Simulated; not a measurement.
# MoS2 (fluorite type): Wannier functions and tight-binding models, part 2 of 4

Aim: build maximally localised Wannier functions for MoS2 (fluorite type) from several sets of trial orbitals, and check spreads and centres, and how well the models interpolate the bands. The runs, in order: PBE, anion s p, 6×6×6; PBE, anion s p, 4×4×4; PBE, anion s p, 8×8×8; PBE, anion p, 6×6×6; PBE, metal d and anion p, 6×6×6; PBE, metal d and anion p, disentangled, 6×6×6; PBE, metal d, 6×6×6; r2SCAN, anion s p, 6×6×6; r2SCAN, anion p, 6×6×6 (level, trial orbitals, Wannier mesh).

Plane waves, PAW; no spin polarisation. The steps go on from the part before.

## Step 5: PBE, anion p, 6×6×6

Input file input.yaml:

```yaml
crystal:
  lattice:
    - [0.0, 2.9323968606, 2.9323968606]
    - [2.9323968606, 0.0, 2.9323968606]
    - [2.9323968606, 2.9323968606, 0.0]
  atoms:
    - { symbol: Mo, position: [0.0, 0.0, 0.0] }
    - { symbol: S, position: [0.25, 0.25, 0.25] }
    - { symbol: S, position: [0.75, 0.75, 0.75] }
kpoints:
  mp_grid: { grid: [6, 6, 6] }
  band_path:
    path:
      - [[0.0, 0.0, 0.0], [0.5, -1.629012547705e-36, 0.5], [0.625, 0.25, 0.625]]
      - [[0.375, 0.375, 0.75], [0.0, 0.0, 0.0], [0.5, 0.5, 0.5], [0.5, 0.25, 0.75], [0.5, -1.629012547705e-36, 0.5]]
    npoints: 10
hamiltonian:
  xc: pbe
scf:
  occupations: { method: fermi_dirac, width: 0.02 }
  n_extra_bands: 6
output:
  forces: false
  stress: false
  eigenvalues: true
  wannier:
    kmesh: [6, 6, 6]
    projections: [{ species: S, l: p, shell: 3 }]
    minimise: true
    write_hr: true
    conv_tol: 1.0e-08
    max_iter: 3000
```

Launch:

```bash
$ dft run input.yaml --threads 4 --pin off --max-ram 3686MiB --backend cpu --events-out ev --progress --plain --runs-dir out
```

Standard output:

```text
Warning: RAYON_NUM_THREADS=4 ignored (pool sized by the plan → 4); use --threads N
scf.n_extra_bands = 6 over 13 filled bands (N_el = 26.0): the run solves 19 bands
Engine: dft, aarch64-unknown-linux-gnu
Pseudopotentials: kind: paw
Pseudopotential: Mo, paw, valence charge 14, recommended cutoff 420 eV (normal), Mo.paw
Pseudopotential: S, paw, valence charge 6, recommended cutoff 420 eV (normal), S.paw
Functional definition: PBE
  parameter kappa = 0.804
  parameter beta = 0.06672455060314922
  exchange = pbe_x(kappa = kappa, mu = beta*pi^2/3)
  correlation = pbe_c(beta = beta)
Crystal: 3 atoms, lattice volume = 50.431 Å³
Basis set: ecut = 420 eV, 965 PW (Γ)
Bands: 19, of which v1, the nominal top of the filled ones, is band 13 counted from 1 (12 counted from 0)
Symmetry: 48 space group operations
Space group: Fm-3m (ITA 225), of the structure as read, at distance tolerance 3.7e-5 Å
k-points: 16 of 216
Non-local potential: Mo, projectors of the file, l = 0: 3, l = 1: 2, l = 2: 2, l = 3: 1
Non-local potential: S, projectors of the file, l = 0: 2, l = 1: 2, l = 2: 2
PAW form: soft (Blöchl's): semilocal exchange-correlation on the pseudo side does not see the compensation charge
PAW one-centre angular grid: Mo, 590 points (default); XC on 64 Gauss nodes
PAW one-centre angular grid: S, 110 points (default); XC on 64 Gauss nodes
Initial density: superposition of atomic densities (neutral atoms: chi_scale 0, normalization atom), corrected by the library's trained network
Initial wavefunctions: pseudopotential atomic-orbital guess
Functional: x = pbe(κ = 0.804, μ = 0.2195149727645171), c = pbe(β = 0.06672455060314922)
SCF iter   1: F=—  HF=-6760.574791 eV  |F-HF|=—  |Δ(HF+E_count)|=         —  Δρ=6.53e-3  dr2=1.21e-2  ethr=1.77e-3  ⟨swp⟩=6.0  Hψ=1661  notcnv=0
preconditioner: auto → LDOS  [metal: Δε(μ)=0.020 eV  Ē_g=9.352 eV  σ=0.020 eV  W_gap=0.25  n_scr=14 (ndim 8)  ℏωp=22.2 eV  f_vac=0.026  D(μ)=7.53/eV (n_scr^D=112)  β→1.0]
SCF iter   2: F=—  HF=-6760.578276 eV  |F-HF|=—  |Δ(HF+E_count)|=   3.48e-3  Δρ=1.46e-3  dr2=1.23e-3  ethr=4.65e-5  ⟨swp⟩=2.5  Hψ=630  notcnv=0  defer=19
SCF iter   3: F=—  HF=-6760.578681 eV  |F-HF|=—  |Δ(HF+E_count)|=   4.06e-4  Δρ=6.30e-4  dr2=1.70e-4  ethr=4.73e-6  ⟨swp⟩=2.1  Hψ=462  notcnv=0  defer=19
SCF iter   4: F=—  HF=-6760.578701 eV  |F-HF|=—  |Δ(HF+E_count)|=   1.93e-5  Δρ=2.86e-4  dr2=7.38e-5  ethr=6.52e-7  ⟨swp⟩=2.6  Hψ=478  notcnv=0  defer=19
SCF iter   5: F=—  HF=-6760.578687 eV  |F-HF|=—  |Δ(HF+E_count)|=   1.41e-5  Δρ=8.03e-5  dr2=3.69e-6  ethr=2.84e-7  ⟨swp⟩=2.1  Hψ=427  notcnv=0  defer=19
SCF iter   6: F=—  HF=-6760.578688 eV  |F-HF|=—  |Δ(HF+E_count)|=   1.01e-6  Δρ=3.15e-5  dr2=8.91e-7  ethr=1.42e-8  ⟨swp⟩=2.3  Hψ=412  notcnv=0  defer=19
SCF iter   7: F=-6760.578687 eV  HF=-6760.578687 eV  |F-HF|=1.59e-8  |Δ(HF+E_count)|=   7.95e-8  Δρ=4.48e-6  dr2=4.85e-9  ethr=3.85e-10  ⟨swp⟩=5.4  Hψ=1026  notcnv=0
SCF 1 converged in 7 iterations: F = -6760.578687 eV  dr2 = 4.85e-9
NSCF: frozen V_eff on 62 k-points
NSCF: frozen V_eff on 19 k-points
the Wannier pass solved 19 of the 216 points of its mesh, and has the states at the others by symmetry: states obtained by the crystal's operations at points that were solved too leave a residual of 2.29e-13 eV (read by the count's bands and the next), within 4.17e-6 eV
NSCF: frozen V_eff on 19 k-points
the Wannier pass solved 19 of the 216 points of its mesh, and has the states at the others by symmetry: states obtained by the crystal's operations at points that were solved too leave a residual of 2.83e-13 eV (read by the count's bands and the next), within 4.17e-6 eV
SCF converged after 7 iterations
Free energy (F): -6760.578687 eV
Harris-Foulkes:  -6760.578687 eV  (|F-HF|=1.59e-8)
Internal energy: -6760.569590 eV  (E = F + TS)
E sigma→0 (E₀):  -6760.574139 eV
Entropy (-TS):   -0.009097 eV (-3.032 meV/atom)
Fermi energy:    11.978758 eV
--- Per-component energies (eV) ---
  E_band       = -120.136620
  E_kinetic    = 655.813629
  E_local      = -1385.064262  (includes V_loc(G=0)·N_el)
  E_nonlocal   = 200.660213
  E_hartree    = 483.148882
  E_xc         = -377.747322
  E_vxc        = -404.101204  (∫ρ·V_xc dr)
  E_paw        = -4401.825685  (= ΣΔE_a)
  E_vpaw       = -153.742834  (= ΣTr[D̂ρ^β])
  E_aug_tail   = 0.000055  (compensation charges beyond the density's cutoff)
  E_ewald      = -1935.555101
  E_smearing   = -0.009097  (= −TS)
  E_closure    = 0.000000  (closes the sum)
  Σ components = -6760.578687   (vs F -6760.578687, Δ=0.00e0)
--- Band table (eV; the first three rows and the last of 16) ---
  k-point 0: bands = ["-49.1037", "-23.1867", "-23.1867", "-23.1867", "-3.3503", "1.2235", "5.9593", "5.9593", "5.9593", "11.0107", "11.0107", "11.5058", "11.5058", "11.5058", "16.1993", "16.1993", "16.1993", "17.0999", "17.0999"]
  k-point 1: bands = ["-49.1034", "-23.1965", "-23.1881", "-23.1881", "-3.0725", "0.6630", "6.1591", "6.1591", "6.8221", "10.0335", "10.0335", "10.6186", "12.2493", "12.2493", "14.4590", "15.5912", "15.5912", "18.2219", "18.2219"]
  k-point 2: bands = ["-49.1026", "-23.2161", "-23.1910", "-23.1910", "-2.3474", "-0.3222", "6.6130", "6.6130", "8.2790", "9.0783", "9.2730", "9.2730", "11.9647", "11.9647", "13.5069", "15.6986", "15.6986", "19.1978", "20.0977"]
  k-point 15: bands = ["-49.1018", "-23.2202", "-23.2069", "-23.2003", "-1.2700", "-0.9131", "5.0756", "6.1675", "7.6109", "8.9005", "9.5431", "11.8048", "12.2664", "12.6841", "13.7720", "14.4206", "15.8344", "18.2152", "20.0382"]
Wannier search: line search 1 of at most 3000: gauge-dependent spread (as the search counts it) 1.6264389 Å², largest recent change 4.9e-2 Å² and fall left 5.9e-5 Å² against conv_tol 1.0e-8 Å², 0 stops escaped
```

It took 3.5 s on 4 threads of Arm Neoverse N1, shared host; peak memory 0.38 GiB.

wannier.win, as written (k points left out):

```
! dft wannier90 interface
! projections by site (counted from 0) and shell: 1 3P, 2 3P
! states of the run's bands (counted from 1): combinations of 7-14
! their least projectability: 0.5306
num_bands = 6
num_wann  = 6
num_iter  = 2000
conv_tol = 1e-8
conv_window = 5
guiding_centres = true
write_hr = true

begin unit_cell_cart
Ang
  0.0  2.9323968606  2.9323968606
  2.9323968606  0.0  2.9323968606
  2.9323968606  2.9323968606  0.0
end unit_cell_cart

begin atoms_frac
Mo  0.0  0.0  0.0
S  0.25  0.25  0.25
S  0.75  0.75  0.75
end atoms_frac

mp_grid = 6 6 6
```

wannier.win names the bands that the functions span: combinations of 7-14 (counted from 1; 13 are filled by count, though the bands overlap). Combinations are drawn from entangled bands, so such a model needn't follow any one band.

The head of wannier.spreads.toml:

```toml
omega_i_ang2 = 16.47219345324463
omega_d_ang2 = 0.02554695427568573
omega_od_ang2 = 1.2318768363706871
omega_total_ang2 = 17.729617243891003
least_projectability = 0.5305601304892251
b_vectors_match_mmn = true
n_iter = 31
converged = true
rejected_fitted_steps = 0
```

The functions (centres in Å, on-site energies from the highest level of the last filled band):

| n | x | y | z | spread (Å²) | on-site (eV) | nearest atoms | distance (Å) |
| --- | --- | --- | --- | --- | --- | --- | --- |
| 1 | 1.676 | 1.576 | 1.356 | 2.957 | -4.163 | S2 | 0.26 |
| 2 | 1.359 | 1.255 | 1.360 | 2.954 | -4.167 | S2 | 0.26 |
| 3 | 1.359 | 1.572 | 1.677 | 2.954 | -4.167 | S2 | 0.26 |
| 4 | 4.506 | 4.188 | 4.293 | 2.954 | -4.167 | S3 | 0.26 |
| 5 | 4.189 | 4.509 | 4.289 | 2.957 | -4.163 | S3 | 0.26 |
| 6 | 4.506 | 4.504 | 4.609 | 2.954 | -4.167 | S3 | 0.26 |

The largest hoppings ⟨m, 0|H|n, R⟩, one of each Hermitian pair (signs follow the phases of the functions):

| m | n | R | distance (Å) | t (eV) |
| --- | --- | --- | --- | --- |
| 6 | 3 | 1 0 0 | 3.15 | -0.643 |
| 4 | 2 | 1 0 0 | 3.15 | -0.643 |
| 3 | 4 | 1 -1 -1 | 4.59 | 0.580 |
| 6 | 2 | 1 1 1 | 4.59 | 0.580 |
| 6 | 3 | 1 0 1 | 2.94 | 0.565 |
| 4 | 2 | 1 1 0 | 2.94 | 0.565 |
| 6 | 3 | 0 1 0 | 2.94 | 0.565 |
| 4 | 2 | 0 0 1 | 2.94 | 0.565 |

Interpolated bands at the corners of the path, eV from the highest level of the last filled band:

| point | e1 | e2 | e3 | e4 | e5 | e6 |
| --- | --- | --- | --- | --- | --- | --- |
| Γ | -6.46 | -6.46 | -6.46 | -0.91 | -0.91 | -0.91 |
| X | -7.76 | -5.47 | -5.47 | -2.92 | -2.92 | 0.54 |
| U | -7.28 | -5.74 | -5.24 | -3.63 | -2.72 | -0.30 |
| K | -7.28 | -5.74 | -5.24 | -3.63 | -2.72 | -0.30 |
| Γ | -6.46 | -6.46 | -6.46 | -0.91 | -0.91 | -0.91 |
| L | -5.55 | -5.55 | -4.15 | -3.43 | -3.35 | -3.35 |
| W | -6.94 | -6.77 | -4.18 | -4.17 | -2.82 | 0.22 |
| X | -7.76 | -5.47 | -5.47 | -2.92 | -2.92 | 0.54 |

Along the path each interpolated band stays within 0.03, 0.01, 0.02, 0.39, 0.33, 0.17 eV of the nearest computed level, from the lowest band up.

## Step 6: PBE, metal d and anion p, 6×6×6

input.yaml: that of step 5 with these lines changed.

```diff
@@ -27,3 +27,3 @@
     kmesh: [6, 6, 6]
-    projections: [{ species: S, l: p, shell: 3 }]
+    projections: [{ species: Mo, l: d, shell: 4 }, { species: S, l: p, shell: 3 }]
     minimise: true
```

Launch:

```bash
$ dft run input.yaml --threads 4 --pin off --max-ram 3686MiB --backend cpu --events-out ev --progress --plain --runs-dir out
```

Standard output:

```text
Warning: RAYON_NUM_THREADS=4 ignored (pool sized by the plan → 4); use --threads N
scf.n_extra_bands = 6 over 13 filled bands (N_el = 26.0): the run solves 19 bands
[... 9 set-up lines as earlier in the session ...]
Crystal: 3 atoms, lattice volume = 50.431 Å³
Basis set: ecut = 420 eV, 965 PW (Γ)
Bands: 19, of which v1, the nominal top of the filled ones, is band 13 counted from 1 (12 counted from 0)
[... 2 set-up lines as earlier in the session ...]
k-points: 16 of 216
[... 8 set-up lines as earlier in the session ...]
SCF iter   1: F=—  HF=-6760.574791 eV  |F-HF|=—  |Δ(HF+E_count)|=         —  Δρ=6.53e-3  dr2=1.21e-2  ethr=1.77e-3  ⟨swp⟩=6.0  Hψ=1661  notcnv=0
preconditioner: auto → LDOS  [metal: Δε(μ)=0.020 eV  Ē_g=9.352 eV  σ=0.020 eV  W_gap=0.25  n_scr=14 (ndim 8)  ℏωp=22.2 eV  f_vac=0.026  D(μ)=7.53/eV (n_scr^D=112)  β→1.0]
SCF iter   2: F=—  HF=-6760.578276 eV  |F-HF|=—  |Δ(HF+E_count)|=   3.48e-3  Δρ=1.46e-3  dr2=1.23e-3  ethr=4.65e-5  ⟨swp⟩=2.5  Hψ=630  notcnv=0  defer=19
SCF iter   3: F=—  HF=-6760.578681 eV  |F-HF|=—  |Δ(HF+E_count)|=   4.06e-4  Δρ=6.30e-4  dr2=1.70e-4  ethr=4.73e-6  ⟨swp⟩=2.1  Hψ=462  notcnv=0  defer=19
SCF iter   4: F=—  HF=-6760.578701 eV  |F-HF|=—  |Δ(HF+E_count)|=   1.93e-5  Δρ=2.86e-4  dr2=7.38e-5  ethr=6.52e-7  ⟨swp⟩=2.6  Hψ=478  notcnv=0  defer=19
SCF iter   5: F=—  HF=-6760.578687 eV  |F-HF|=—  |Δ(HF+E_count)|=   1.41e-5  Δρ=8.03e-5  dr2=3.69e-6  ethr=2.84e-7  ⟨swp⟩=2.1  Hψ=427  notcnv=0  defer=19
SCF iter   6: F=—  HF=-6760.578688 eV  |F-HF|=—  |Δ(HF+E_count)|=   1.01e-6  Δρ=3.15e-5  dr2=8.91e-7  ethr=1.42e-8  ⟨swp⟩=2.3  Hψ=412  notcnv=0  defer=19
SCF iter   7: F=-6760.578687 eV  HF=-6760.578687 eV  |F-HF|=1.59e-8  |Δ(HF+E_count)|=   7.95e-8  Δρ=4.48e-6  dr2=4.85e-9  ethr=3.85e-10  ⟨swp⟩=5.4  Hψ=1026  notcnv=0
SCF 1 converged in 7 iterations: F = -6760.578687 eV  dr2 = 4.85e-9
NSCF: frozen V_eff on 62 k-points
NSCF: frozen V_eff on 19 k-points
the Wannier pass solved 19 of the 216 points of its mesh, and has the states at the others by symmetry: states obtained by the crystal's operations at points that were solved too leave a residual of 2.29e-13 eV (read by the count's bands and the next), within 4.17e-6 eV
NSCF: frozen V_eff on 19 k-points
the Wannier pass solved 19 of the 216 points of its mesh, and has the states at the others by symmetry: states obtained by the crystal's operations at points that were solved too leave a residual of 3.20e-13 eV (read by the count's bands and the next), within 4.17e-6 eV
SCF converged after 7 iterations
Free energy (F): -6760.578687 eV
Harris-Foulkes:  -6760.578687 eV  (|F-HF|=1.59e-8)
Internal energy: -6760.569590 eV  (E = F + TS)
E sigma→0 (E₀):  -6760.574139 eV
Entropy (-TS):   -0.009097 eV (-3.032 meV/atom)
Fermi energy:    11.978758 eV
--- Per-component energies (eV) ---
  E_band       = -120.136620
  E_kinetic    = 655.813629
  E_local      = -1385.064262  (includes V_loc(G=0)·N_el)
  E_nonlocal   = 200.660213
  E_hartree    = 483.148882
  E_xc         = -377.747322
  E_vxc        = -404.101204  (∫ρ·V_xc dr)
  E_paw        = -4401.825685  (= ΣΔE_a)
  E_vpaw       = -153.742834  (= ΣTr[D̂ρ^β])
  E_aug_tail   = 0.000055  (compensation charges beyond the density's cutoff)
  E_ewald      = -1935.555101
  E_smearing   = -0.009097  (= −TS)
  E_closure    = 0.000000  (closes the sum)
  Σ components = -6760.578687   (vs F -6760.578687, Δ=0.00e0)
--- Band table (eV; the first three rows and the last of 16) ---
  k-point 0: bands = ["-49.1037", "-23.1867", "-23.1867", "-23.1867", "-3.3503", "1.2235", "5.9593", "5.9593", "5.9593", "11.0107", "11.0107", "11.5058", "11.5058", "11.5058", "16.1993", "16.1993", "16.1993", "17.0999", "17.0999"]
  k-point 1: bands = ["-49.1034", "-23.1965", "-23.1881", "-23.1881", "-3.0725", "0.6630", "6.1591", "6.1591", "6.8221", "10.0335", "10.0335", "10.6186", "12.2493", "12.2493", "14.4590", "15.5912", "15.5912", "18.2219", "18.2219"]
  k-point 2: bands = ["-49.1026", "-23.2161", "-23.1910", "-23.1910", "-2.3474", "-0.3222", "6.6130", "6.6130", "8.2790", "9.0783", "9.2730", "9.2730", "11.9647", "11.9647", "13.5069", "15.6986", "15.6986", "19.1978", "20.0977"]
  k-point 15: bands = ["-49.1018", "-23.2202", "-23.2069", "-23.2003", "-1.2700", "-0.9131", "5.0756", "6.1675", "7.6109", "8.9005", "9.5431", "11.8048", "12.2664", "12.6841", "13.7720", "14.4206", "15.8344", "18.2152", "20.0382"]
Wannier search: line search 1 of at most 3000: gauge-dependent spread (as the search counts it) 1.4665196 Å², largest recent change 2.1e-1 Å² and fall left 1.7e-4 Å² against conv_tol 1.0e-8 Å², 0 stops escaped
```

Wall time 4.7 s (4 threads of Arm Neoverse N1, shared host); peak memory 0.4 GiB.

wannier.win, as written (k points left out):

```
! dft wannier90 interface
! projections by site (counted from 0) and shell: 0 4D, 1 3P, 2 3P
! states of the run's bands (counted from 1): 7-17
! their least projectability: 0.4652
num_bands = 11
num_wann  = 11
num_iter  = 2000
conv_tol = 1e-8
conv_window = 5
guiding_centres = true
write_hr = true

begin unit_cell_cart
Ang
  0.0  2.9323968606  2.9323968606
  2.9323968606  0.0  2.9323968606
  2.9323968606  2.9323968606  0.0
end unit_cell_cart

begin atoms_frac
Mo  0.0  0.0  0.0
S  0.25  0.25  0.25
S  0.75  0.75  0.75
end atoms_frac

mp_grid = 6 6 6
```

wannier.win names the bands that the functions span: 7-17 (counted from 1; 13 are filled by count, though the bands overlap).

The head of wannier.spreads.toml:

```toml
omega_i_ang2 = 18.234484191319616
omega_d_ang2 = 0.006752367571485822
omega_od_ang2 = 1.4169295651859666
omega_total_ang2 = 19.65816612407707
least_projectability = 0.46518726736852134
b_vectors_match_mmn = true
n_iter = 26
converged = true
rejected_fitted_steps = 0
```

The functions (centres in Å, on-site energies from the highest level of the last filled band):

| n | x | y | z | spread (Å²) | on-site (eV) | nearest atoms | distance (Å) |
| --- | --- | --- | --- | --- | --- | --- | --- |
| 1 | 0.000 | 0.000 | 0.000 | 1.631 | -0.931 | Mo1 | 0.00 |
| 2 | 0.000 | 0.000 | 0.000 | 1.897 | 0.181 | Mo1 | 0.00 |
| 3 | 0.000 | 0.000 | 0.000 | 1.898 | 0.182 | Mo1 | 0.00 |
| 4 | 0.000 | 0.000 | 0.000 | 1.631 | -0.931 | Mo1 | 0.00 |
| 5 | 0.000 | 0.000 | 0.000 | 1.897 | 0.181 | Mo1 | 0.00 |
| 6 | 1.473 | 1.452 | 1.473 | 1.784 | -2.868 | S2 | 0.02 |
| 7 | 1.452 | 1.473 | 1.473 | 1.784 | -2.868 | S2 | 0.02 |
| 8 | 1.473 | 1.473 | 1.452 | 1.784 | -2.868 | S2 | 0.02 |
| 9 | 4.391 | 4.391 | 4.413 | 1.784 | -2.868 | S3 | 0.02 |
| 10 | 4.391 | 4.413 | 4.391 | 1.784 | -2.868 | S3 | 0.02 |
| 11 | 4.413 | 4.391 | 4.391 | 1.784 | -2.868 | S3 | 0.02 |

The largest hoppings ⟨m, 0|H|n, R⟩, one of each Hermitian pair (signs follow the phases of the functions):

| m | n | R | distance (Å) | t (eV) |
| --- | --- | --- | --- | --- |
| 9 | 2 | 1 1 0 | 2.52 | 1.685 |
| 7 | 5 | 1 0 0 | 2.52 | -1.685 |
| 8 | 2 | 0 0 1 | 2.52 | 1.685 |
| 11 | 5 | 0 1 1 | 2.52 | -1.685 |
| 6 | 3 | 0 1 0 | 2.52 | 1.055 |
| 10 | 3 | 1 0 1 | 2.52 | -1.055 |
| 10 | 3 | 1 1 1 | 2.54 | -1.054 |
| 3 | 6 | 0 0 0 | 2.54 | 1.054 |
| 6 | 5 | 0 1 0 | 2.52 | -0.995 |
| 10 | 5 | 1 0 1 | 2.52 | 0.995 |
| 6 | 2 | 0 1 0 | 2.52 | -0.995 |
| 10 | 2 | 1 0 1 | 2.52 | 0.995 |
| 11 | 3 | 1 1 1 | 2.54 | -0.994 |
| 3 | 7 | 0 0 0 | 2.54 | -0.994 |

Interpolated bands at the corners of the path, eV from the highest level of the last filled band (the lowest 3 left out):

| point | e4 | e5 | e6 | e7 | e8 | e9 | e10 | e11 |
| --- | --- | --- | --- | --- | --- | --- | --- | --- |
| Γ | -1.41 | -1.41 | -0.91 | -0.91 | -0.91 | 3.78 | 3.78 | 3.78 |
| X | -2.92 | -2.92 | -1.10 | -0.37 | 0.54 | 1.27 | 3.04 | 3.04 |
| U | -3.64 | -2.71 | -0.58 | -0.22 | -0.22 | 1.42 | 2.62 | 2.87 |
| K | -3.64 | -2.71 | -0.58 | -0.22 | -0.22 | 1.42 | 2.62 | 2.87 |
| Γ | -1.41 | -1.41 | -0.91 | -0.91 | -0.91 | 3.78 | 3.78 | 3.78 |
| L | -3.43 | -3.35 | -3.35 | -0.92 | -0.92 | 1.15 | 3.52 | 3.52 |
| W | -4.15 | -2.86 | -0.54 | 0.00 | 0.18 | 1.56 | 1.56 | 3.53 |
| X | -2.92 | -2.92 | -1.10 | -0.37 | 0.54 | 1.27 | 3.04 | 3.04 |

Along the path each interpolated band stays within 0.01, 0.01, 0.02, 0.01, 0.01, 0.01, 0.01, 0.01, 0.19, 0.14, 0.09 eV of the nearest computed level, from the lowest band up.

[end of part 2 of 4]
